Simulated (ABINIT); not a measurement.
The system is Ac.

```xyz
1
Lattice="0.0000 2.6555 2.6555 2.6555 0.0000 2.6555 2.6555 2.6555 0.0000" Properties=species:S:1:pos:R:3 pbc="T T T"
Ac    0.0000    0.0000    0.0000
```

Base run:

```yaml
Program: ABINIT 10.8.3 (patched build)
Functional: LDA
Potentials_or_basis: PseudoDojo NC SR LDA v0.4.1 standard with unnamed-code NC actinides
Cutoff: 1524 eV
k_mesh: 7 × 7 × 7
Occupations: fermi-dirac, width 0.05 eV
Spin: no spin polarisation
```

Its results: pressure 2.1 GPa.

Task: The run is repeated on the same cell with these changes: k mesh from 7 × 7 × 7 to 10 × 10 × 10, with 4 shifts; occupations from fermi-dirac, width 0.05 eV to gaussian, width 0.2 eV. What comes out?

Result: Pressure 2.7 GPa.

Not every run made on this cell is shown here.

Run times: of two timed runs behind this, the shorter took 20 s of wall time and the longer 6.3 min, on 4 MPI ranks of Intel Xeon Platinum 8488C (Sapphire Rapids). Among them: LDA single point, 20 s. The hosts were shared with other jobs.
